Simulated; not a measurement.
# Ca2TaO2: one candidate of a structure search, part 3 of 3

Aim: relax a trial structure of Ca2TaO2 and see where it ends.

DFT PBE, scalar-relativistic, plane waves, PAW.

**7. Variant: ecutrho_ratio 8**

input.yaml

```yaml
crystal:
  lattice:
    - [3.2418429095, 0.0, 0.0]
    - [0.0, 5.9187984961, 0.0]
    - [0.0, 0.0, 7.3059469212]
  atoms:
    - { symbol: Ca, position: [0.0, 0.0, 0.5] }
    - { symbol: Ca, position: [0.5, 0.0, 0.0] }
    - { symbol: Ta, position: [0.0, 0.5, 0.0], spin: 1.6 }
    - { symbol: O, position: [0.5, 0.0, 0.2890989969] }
    - { symbol: O, position: [0.5, 0.0, 0.7109010031] }
basis:
  ecutwfc: 420
  ecutrho_ratio: 8
kpoints:
  mp_grid: { grid: [12, 8, 6] }
hamiltonian:
  xc: pbe
scf:
  occupations: { method: gaussian, width: 0.1 }
output:
  forces: true
  eigenvalues: true
  stress: true
magnetization:
  spin_polarized: true
```

Launch:

```sh
> dft run input.yaml --threads 1 --pin off --max-ram 2560MiB --backend cpu --events-out ev --progress --plain --runs-dir out
```

Log:

```text
Warning: RAYON_NUM_THREADS=1 ignored (pool sized by the plan → 1); use --threads N
Engine: dft, x86_64-unknown-linux-gnu
Pseudopotentials: kind: paw
Pseudopotential: Ca, paw, valence charge 10, recommended cutoff 420 eV (normal), Ca.paw
Pseudopotential: Ta, paw, valence charge 13, recommended cutoff 420 eV (normal), Ta.paw
Pseudopotential: O, paw, valence charge 6, recommended cutoff 420 eV (normal), O.paw
Functional definition: PBE
  parameter kappa = 0.804
  parameter beta = 0.06672455060314922
  exchange = pbe_x(kappa = kappa, mu = beta*pi^2/3)
  correlation = pbe_c(beta = beta)
Crystal: 5 atoms, lattice volume = 140.185 Å³
Basis set: ecut = 420 eV, 2745 PW (Γ), exchange–correlation on 64×120×144 points (8 copies of the dense FFT grid, shifted against one another)
Bands: 29, of which v1, the nominal top of the filled ones, is band 23 counted from 1 (22 counted from 0)
Symmetry: 8 space group operations
Space group: Pmmm (ITA 47), of the structure as read, at distance tolerance 5.2e-5 Å
Magnetic group: BNS 47.249 (UNI 347), of the structure as read, at distance tolerance 5.2e-5 Å
k-points: 140 of 576
Non-local potential: Ca, projectors of the file, l = 0: 3, l = 1: 2, l = 2: 2
Non-local potential: Ta, projectors of the file, l = 0: 3, l = 1: 2, l = 2: 2, l = 3: 1
Non-local potential: O, projectors of the file, l = 0: 2, l = 1: 2, l = 2: 1
PAW form: soft (Blöchl's): semilocal exchange-correlation on the pseudo side does not see the compensation charge
PAW one-centre angular grid: Ca, 110 points (default); XC on 64 Gauss nodes
PAW one-centre angular grid: Ta, 590 points (default); XC on 64 Gauss nodes
PAW one-centre angular grid: O, 110 points (default); XC on 64 Gauss nodes
Initial density: superposition of atomic densities (chi_scale 0.1, normalization cell, long waves kept (reshape's long-wave potential 0.48 eV rms))
Starting moments: Σ|m| = 1.6 μB on 1 of 5 sites
Initial wavefunctions: pseudopotential atomic-orbital guess
Functional: x = pbe(κ = 0.804, μ = 0.2195149727645171), c = pbe(β = 0.06672455060314922)
SCF iter   1: F=—  HF=-14702.354597 eV  |F-HF|=—  |Δ(HF+E_count)|=         —  Δρ=6.01e-2 (↑6.00e-2 ↓6.01e-2)  dr2=3.35e1  dr2_m=3.38e-2  M=1.187 μB ∫|m|=1.360 μB  β_m=0.30  ethr=3.10e-3  ⟨swp⟩=9.2  Hψ=47063  notcnv=0
Mixer restart at iter 1: flushing history
preconditioner: auto → Kerker (q_TF=auto, 2.258 Å⁻¹)  [metal: Δε(μ)=0.000 eV  Ē_g=2.764 eV  σ=0.100 eV  W_gap=0.00  n_scr=26 (ndim 8)  ℏωp=12.9 eV  f_vac=0.098  D(μ)=5.96/eV (n_scr^D=48)]
spin=Collinear: Kerker preconditioning applied to the charge; magnetization (m = ρ↑ − ρ↓) channel mixes plain (no charge-response kernel on spin).
SCF iter   2: F=—  HF=-14699.553023 eV  |F-HF|=—  |Δ(HF+E_count)|=    2.80e0  Δρ=2.31e-2 (↑2.31e-2 ↓2.12e-2)  dr2=6.39e0  dr2_m=4.05e-2  M=1.061 μB ∫|m|=1.101 μB  β_m=0.30  ethr=3.10e-3  ⟨swp⟩=3.0  Hψ=19598  notcnv=0  defer=243
SCF iter   3: F=—  HF=-14698.990629 eV  |F-HF|=—  |Δ(HF+E_count)|=   5.62e-1  Δρ=1.46e-2 (↑1.46e-2 ↓1.43e-2)  dr2=3.69e0  dr2_m=1.06e-2  M=1.247 μB ∫|m|=1.284 μB  β_m=0.64  ethr=3.10e-3  ⟨swp⟩=2.6  Hψ=12934  notcnv=0  defer=302
SCF iter   4: F=—  HF=-14698.139358 eV  |F-HF|=—  |Δ(HF+E_count)|=   8.51e-1  Δρ=1.53e-2 (↑1.53e-2 ↓9.08e-3)  dr2=1.34e0  dr2_m=6.98e-2  M=2.067 μB ∫|m|=2.092 μB  β_m=0.82  ethr=3.10e-3  ⟨swp⟩=3.2  Hψ=16688  notcnv=0  defer=314
SCF iter   5: F=—  HF=-14698.142670 eV  |F-HF|=—  |Δ(HF+E_count)|=   3.31e-3  Δρ=7.02e-3 (↑7.02e-3 ↓4.23e-3)  dr2=3.36e-1  dr2_m=1.37e-2  M=2.362 μB ∫|m|=2.381 μB  β_m=0.91  ethr=2.97e-3  ⟨swp⟩=2.5  Hψ=11490  notcnv=0  defer=305
SCF iter   6: F=—  HF=-14698.069191 eV  |F-HF|=—  |Δ(HF+E_count)|=   7.35e-2  Δρ=5.34e-3 (↑5.34e-3 ↓2.92e-3)  dr2=8.88e-2  dr2_m=1.41e-2  M=2.533 μB ∫|m|=2.560 μB  β_m=0.93  ethr=7.48e-4  ⟨swp⟩=3.3  Hψ=15509  notcnv=0  defer=320
SCF iter   7: F=—  HF=-14698.111673 eV  |F-HF|=—  |Δ(HF+E_count)|=   4.25e-2  Δρ=2.07e-3 (↑2.07e-3 ↓1.27e-3)  dr2=3.62e-2  dr2_m=1.34e-3  M=2.534 μB ∫|m|=2.560 μB  β_m=0.97  ethr=1.97e-4  ⟨swp⟩=2.4  Hψ=12069  notcnv=0  defer=326
SCF iter   8: F=—  HF=-14698.130153 eV  |F-HF|=—  |Δ(HF+E_count)|=   1.85e-2  Δρ=9.07e-4 (↑9.07e-4 ↓7.69e-4)  dr2=8.49e-3  dr2_m=1.77e-4  M=2.573 μB ∫|m|=2.600 μB  β_m=0.98  ethr=8.05e-5  ⟨swp⟩=2.1  Hψ=13458  notcnv=0  defer=326
SCF iter   9: F=—  HF=-14698.137800 eV  |F-HF|=—  |Δ(HF+E_count)|=   7.65e-3  Δρ=2.29e-4 (↑2.29e-4 ↓2.29e-4)  dr2=5.13e-4  dr2_m=1.19e-5  M=2.592 μB ∫|m|=2.618 μB  β_m=0.99  ethr=1.89e-5  ⟨swp⟩=2.1  Hψ=12131  notcnv=0  defer=325
SCF iter  10: F=—  HF=-14698.139057 eV  |F-HF|=—  |Δ(HF+E_count)|=   1.26e-3  Δρ=1.59e-4 (↑1.59e-4 ↓1.14e-4)  dr2=1.06e-4  dr2_m=6.55e-6  M=2.590 μB ∫|m|=2.615 μB  β_m=1.00  ethr=1.14e-6  ⟨swp⟩=2.1  Hψ=11348  notcnv=0  defer=325
SCF iter  11: F=—  HF=-14698.139183 eV  |F-HF|=—  |Δ(HF+E_count)|=   1.26e-4  Δρ=9.57e-5 (↑7.57e-5 ↓9.57e-5)  dr2=4.86e-5  dr2_m=8.93e-7  M=2.587 μB ∫|m|=2.612 μB  β_m=0.90  ethr=2.36e-7  ⟨swp⟩=2.0  Hψ=10648  notcnv=0  defer=325
SCF iter  12: F=—  HF=-14698.139194 eV  |F-HF|=—  |Δ(HF+E_count)|=   1.16e-5  Δρ=2.76e-5 (↑2.76e-5 ↓1.94e-5)  dr2=2.42e-6  dr2_m=2.48e-7  M=2.586 μB ∫|m|=2.610 μB  β_m=0.90  ethr=1.08e-7  ⟨swp⟩=2.0  Hψ=10526  notcnv=0  defer=325
SCF iter  13: F=—  HF=-14698.139198 eV  |F-HF|=—  |Δ(HF+E_count)|=   4.00e-6  Δρ=1.63e-5 (↑9.36e-6 ↓1.63e-5)  dr2=1.40e-6  dr2_m=8.54e-8  M=2.585 μB ∫|m|=2.610 μB  β_m=0.95  ethr=5.37e-9  ⟨swp⟩=2.0  Hψ=10883  notcnv=0  defer=325
SCF iter  14: F=—  HF=-14698.139199 eV  |F-HF|=—  |Δ(HF+E_count)|=   9.62e-7  Δρ=6.61e-6 (↑4.15e-6 ↓6.61e-6)  dr2=1.81e-7  dr2_m=1.66e-8  M=2.584 μB ∫|m|=2.609 μB  β_m=0.97  ethr=3.11e-9  ⟨swp⟩=2.0  Hψ=10457  notcnv=0  defer=325
SCF iter  15: F=-14698.139199 eV  HF=-14698.139199 eV  |F-HF|=5.11e-9  |Δ(HF+E_count)|=   5.29e-8  Δρ=1.20e-6 (↑1.20e-6 ↓9.68e-7)  dr2=7.60e-9  dr2_m=6.54e-10  M=2.584 μB ∫|m|=2.608 μB  ethr=2.22e-10  ⟨swp⟩=7.8  Hψ=38718  notcnv=0
SCF 1 converged in 15 iterations: F = -14698.139199 eV  dr2 = 7.60e-9
SCF converged after 15 iterations
Magnetization: 2.5838 μB (23.7919 up, 21.2081 down)
Absolute magnetization: 2.6103 μB (∫|ρ↑−ρ↓|, with the PAW one-centre terms)
Spin contamination: 0.0445 ħ² per cell (⟨S²⟩ above its minimum at these occupations)
Per-site moments (μB) at R_I (Å): [(0.00047707643619655847, 0.922520830342744), (0.012405125563603741, 0.8712585446084697), (1.7645583899267752, 1.3372602001687501), (0.02166260532874078, 0.87125854460847), (0.021662605328740838, 0.8712585446084697)]
Free energy (F): -14698.139199 eV
Harris-Foulkes:  -14698.139199 eV  (|F-HF|=5.11e-9)
Internal energy: -14698.123965 eV  (E = F + TS)
E sigma→0 (E₀):  -14698.131582 eV
Entropy (-TS):   -0.015235 eV (-3.047 meV/atom)
Fermi energy:    4.066039 eV
--- Per-component energies (eV) ---
  E_band       = -634.966647
  E_kinetic    = 1268.691811
  E_local      = -4373.723447  (includes V_loc(G=0)·N_el)
  E_nonlocal   = 238.803513
  E_hartree    = 1636.037661
  E_xc         = -637.433475
  E_vxc        = -730.475611  (∫ρ·V_xc dr)
  E_paw        = -10427.634567  (= ΣΔE_a)
  E_vpaw       = -310.337649  (= ΣTr[D̂ρ^β])
  E_aug_tail   = 0.000269  (compensation charges beyond the density's cutoff)
  E_ewald      = -2402.865732
  E_smearing   = -0.015235  (= −TS)
  E_closure    = -0.000000  (closes the sum)
  Σ components = -14698.139199   (vs F -14698.139199, Δ=0.00e0)
--- Forces (eV/Å), atoms counted from 1 ---
  atom   1  Ca     0.00000000     0.00000000     0.00000000
  atom   2  Ca    -0.00000000     0.00000000     0.00000000
  atom   3  Ta    -0.00000000     0.00000000     0.00000000
  atom   4  O      0.00000000     0.00000000    -0.00041390
  atom   5  O      0.00000000     0.00000000     0.00041390
  max |Σ_I F_I| component: 6.36e-30 eV/Å
--- Stress (GPa, compression-positive) ---
        0.003650       0.000000       0.000000
        0.000000       0.009558       0.000000
        0.000000       0.000000      -0.003958
  P = ⅓ Tr σ = 0.0031 GPa (0.031 kbar)
--- Band table (eV; the first three rows and the last of 280) ---
  k-point 0 ↑: bands = ["-64.8507", "-34.8051", "-33.9802", "-31.6121", "-31.4181", "-31.1296", "-16.1279", "-16.0149", "-15.9030", "-15.2999", "-15.1611", "-14.7389", "-11.5981", "-10.2939", "-0.1221", "1.5957", "2.2578", "2.6694", "2.7009", "2.9572", "3.2107", "3.8221", "3.9297", "4.3865", "5.3341", "5.4539", "5.7790", "6.5589", "7.2433"]
  k-point 1 ↑: bands = ["-64.8507", "-34.8050", "-33.9802", "-31.6121", "-31.4181", "-31.1296", "-16.1016", "-16.0148", "-15.9029", "-15.3000", "-15.2084", "-14.7390", "-11.5035", "-10.3754", "-0.1147", "1.7158", "2.2636", "2.6632", "2.6972", "2.9853", "3.2336", "3.6685", "3.8892", "4.3859", "5.3342", "5.4549", "5.4984", "6.5619", "7.2679"]
  k-point 2 ↑: bands = ["-64.8507", "-34.8050", "-33.9802", "-31.6121", "-31.4181", "-31.1296", "-16.0406", "-16.0148", "-15.9028", "-15.3098", "-15.3000", "-14.7391", "-11.2570", "-10.5972", "-0.1004", "2.0451", "2.2757", "2.6502", "2.6658", "3.0500", "3.2536", "3.3330", "3.8006", "4.3848", "5.0946", "5.3342", "5.4567", "6.5680", "7.2859"]
  k-point 139 ↓: bands = ["-64.1325", "-34.7357", "-33.9196", "-30.4841", "-30.4598", "-30.4321", "-16.3458", "-16.0956", "-15.9361", "-15.4189", "-15.2419", "-14.9108", "-11.4211", "-10.1939", "1.7847", "2.2988", "2.5830", "2.8469", "3.2957", "3.4198", "3.5607", "3.7860", "4.6076", "5.5961", "6.0568", "6.5687", "8.4020", "9.1807", "9.2233"]
```

Wall time 2.8 min (1 thread of Intel Xeon at 2.50GHz (Skylake/Cascade Lake), shared host); peak memory 1.1 GiB.

```csv
run,ending,energy change,pressure (GPa),gap (eV),abs. moment (μB),force (eV/Å),cycles,time
step 6,converged,0,0.0,0.00,2.61,0.00,-,26 min
variant,converged,0.0 meV/atom,0.0,0.00,2.61,0.00,15,2.8 min
```

Changing the numerical grids leaves the energy as it was (0.0 meV/atom).

**8. Summary of results**

What follows sums up all 3 parts. Changes of volume or cell count from the first structure of part 1.

```
                                                              quantity                                                                      value
                                symmetry at the end (tolerance 0.05 Å)                                                  space group Pmmm (No. 47)
                                                     conventional cell  a = 3.242 Å, b = 5.919 Å, c = 7.306 Å, α = 90.00°, β = 90.00°, γ = 90.00°
                                                                volume                                                              28.04 Å³/atom
energy over the elements (uncorrected; H, N, O, F and Cl as molecules)                                                              -0.44 eV/atom
                                                       gap on the mesh                                                               none (metal)
                                                          total moment                                                               2.58 μB/cell
```

The space group Pmmm (No. 47) is kept, and the volume per atom grows by 184.3 % from the first guess. A negative formation energy is needed for stability but isn't enough; other structures and compounds were not set against it here. No finished test with a distortion of lower symmetry is shown, so the end may be a saddle point. The runs treat Ta without spin-orbit coupling. Where forces pass 15 eV/Å atoms stand far too close, the PAW spheres overlap strongly and those numbers are rough. Other magnetic orders were not searched.
